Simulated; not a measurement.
# CH2N (SMILES C=[N]): RPA@PBE/STO-3G

Aim: the electronic atomisation energy of CH2N at RPA@PBE/STO-3G, from 4 runs. 

The results are computed with an electronic-structure code.

49 further runs of the same task are left out: 49 set aside as unsound or not needed.

## 1. The system as given

CH2N has 4 atoms, charge 0, and is taken as a doublet. SMILES: `C=[N]`. The shape is that of a GFN2-xTB optimisation.

Bond lengths: C1–N2 1.214 Å, C1–H3 1.097 Å, C1–H4 1.097 Å. Angles: N2–C1–H3 123.9°, N2–C1–H4 123.9°, H3–C1–H4 112.2°.

## 2. A single-point energy at RPA@PBE/STO-3G

in.yaml reads:

```yaml
crystal:
  periodic: [false, false, false]
  atoms:
    - symbol: C
      position_ang: [0.002710, 0.001910, -0.000060]
    - symbol: N
      position_ang: [0.728320, 0.589110, 0.775720]
    - symbol: H
      position_ang: [-0.865040, 0.458820, -0.492030]
    - symbol: H
      position_ang: [0.134020, -1.049840, -0.283630]
basis:
  gaussian:
    orbitals: STO-3G
magnetization:
  spin_polarized: true
  initial_magnetization: 1
hamiltonian:
  xc: pbe
correlation:
  method: rpa
  frozen_orbitals: {C: 1, H: 0, "N": 1}
accuracy: high
```

On the command line:

```console
dft run in.yaml --threads 1 --pin off --max-ram 2610MiB --events-out events.jsonl --progress --plain --runs-dir runs
```

Output:

```text
Warning: RAYON_NUM_THREADS=1 ignored (pool sized by the plan → 1); use --threads N
Functional definition: PBE
  name "PBE"
  parameter kappa = 0.804
  parameter beta = 0.06672455060314922
  exchange = pbe_x(kappa = kappa, mu = beta*pi^2/3)
  correlation = pbe_c(beta = beta)
188 factors; integrals over basis functions are off by at most 7.9e-9 eV
mean field evaluation 1: about -2520.0386 eV, gradient 1.3e1 eV
mean field evaluation 2: about -2519.9839 eV, gradient 1.3e1 eV
mean field evaluation 4: about -2520.9412 eV, gradient 7.2e-1 eV
mean field evaluation 8: about -2520.9466 eV, gradient 1.6e-2 eV
mean field evaluation 16: about -2520.9466 eV, gradient 1.6e-7 eV
mean field -2520.94659747 eV, -92.6430786980 hartree, gradient 3.6e-8 eV, S^2 0.756511; 0 other end points of the search recorded, 0 dependent functions left out
2 core orbitals not correlated: weight in the atoms' cores, before any rotation towards them, 1.000 or more for the frozen orbitals, at most 0.000 for the correlated occupied ones
reference -2509.47132022 eV, -92.2213700372 hartree; 6, 5 occupied and 4, 5 virtual orbitals, 188 factors
Total energy: -2514.71900774 eV, -92.4142189968 hartree
```

Wall time 1.1 s (1 thread of Arm Neoverse V1, shared host); peak memory 0.1 GiB.

## 3. The C atom

run.yaml reads:

```yaml
basis:
  gaussian: {orbitals: STO-3G}
crystal:
  periodic: [false, false, false]
  atoms:
    - {symbol: C, position_ang: [0.000000, 0.000000, 0.000000]}
total_charge: 0
magnetization: {spin_polarized: true, initial_magnetization: 2}
hamiltonian: {xc: pbe}
correlation: {method: rpa, frozen_orbitals: {C: 1}}
accuracy: high
```

On the command line:

```console
dft run run.yaml --threads 1 --pin off --max-ram 2610MiB --events-out events.jsonl --progress --plain --runs-dir runs
```

Output:

```text
Warning: RAYON_NUM_THREADS=1 ignored (pool sized by the plan → 1); use --threads N
[... 6 set-up lines as earlier in the session ...]
15 factors; integrals over basis functions are off by at most 9.8e-10 eV
mean field evaluation 1: about -1014.6260 eV, gradient 1.7e-12 eV
mean field evaluation 2: about -1014.6263 eV, gradient 7.8e-12 eV
mean field evaluation 4: about -1014.6261 eV, gradient 0.0e0 eV
mean field evaluation 8: about -1014.6262 eV, gradient 9.5e-2 eV
mean field evaluation 16: about -1014.6261 eV, gradient 1.1e-11 eV
mean field -1014.62632258 eV, -37.2868296162 hartree, gradient 1.5e-23 eV, S^2 2.000000; 7 other end points of the search recorded, 0 dependent functions left out
1 core orbitals not correlated: weight in the atoms' cores, before any rotation towards them, 1.000 or more for the frozen orbitals, at most 0.000 for the correlated occupied ones
reference -1012.21982732 eV, -37.1983925466 hartree; 3, 1 occupied and 1, 3 virtual orbitals, 15 factors
Total energy: -1013.94380846 eV, -37.2617476849 hartree
```

Run time: 0.42 s. Hardware: 1 thread of Arm Neoverse V1, shared host.

## 4. The H atom at the same level

input.yaml reads:

```yaml
crystal:
  periodic: [false, false, false]
  atoms:
    - symbol: H
      position_ang: [0.000000, 0.000000, 0.000000]
basis:
  gaussian: {orbitals: STO-3G}
magnetization: {spin_polarized: true, initial_magnetization: 1}
hamiltonian: {xc: pbe}
correlation: {method: rpa, frozen_orbitals: {H: 0}}
accuracy: high
```

On the command line:

```console
dft run input.yaml --threads 1 --pin off --max-ram 2610MiB --events-out events.jsonl --progress --plain --runs-dir runs
```

Output:

```text
Warning: RAYON_NUM_THREADS=1 ignored (pool sized by the plan → 1); use --threads N
[... 6 set-up lines as earlier in the session ...]
1 factors; integrals over basis functions are off by at most 4.6e-10 eV
mean field evaluation 1: about -12.6363 eV, gradient 0.0e0 eV
mean field evaluation 2: about -12.6363 eV, gradient 0.0e0 eV
mean field -12.63630448 eV, -0.4643756244 hartree, gradient 0.0e0 eV, S^2 0.750000; 0 other end points of the search recorded, 0 dependent functions left out
reference -12.69633895 eV, -0.4665818504 hartree; 1, 0 occupied and 0, 1 virtual orbitals, 1 factors
Total energy: -12.69633895 eV, -0.4665818504 hartree
```

It took 0.08 s on 1 thread of Arm Neoverse V1, shared host.

## 5. The N atom, same level

input.yaml reads:

```yaml
crystal:
  periodic: [false, false, false]
  atoms:
    - {symbol: "N", position_ang: [0.000000, 0.000000, 0.000000]}
basis:
  gaussian:
    orbitals: STO-3G
magnetization:
  spin_polarized: true
  initial_magnetization: 3
hamiltonian:
  xc: pbe
correlation:
  method: rpa
  frozen_orbitals: {"N": 1}
accuracy: high
```

Run the same way, it converges to -53.74680 Eh (log not shown).

## 6. Outcome

At RPA@PBE/STO-3G, 2 core orbitals frozen:

| quantity | value |
| --- | --- |
| molecule: total energy | -92.41422 Eh |
| molecule: RPA correlation energy (valence) | -192.8 mEh |
| molecule: ⟨S²⟩ of the reference determinant | 0.757 |
| C atom: total energy | -37.26175 Eh |
| C atom: RPA correlation energy (valence) | -63.4 mEh |
| C atom: ⟨S²⟩ of the reference determinant | 2.000 |
| H atom: total energy | -0.46658 Eh |
| H atom: RPA correlation energy | 0.0 mEh |
| H atom: ⟨S²⟩ of the reference determinant | 0.750 |
| N atom: total energy | -53.74680 Eh |
| N atom: RPA correlation energy (valence) | -27.8 mEh |
| N atom: ⟨S²⟩ of the reference determinant | 3.750 |
| electronic atomisation energy | 12.858 eV |

Taking the molecule apart into free atoms costs 12.86 eV (1241 kJ/mol), before zero-point energy and without spin-orbit coupling. In a minimal basis such a difference can be off by several eV, whatever the method.
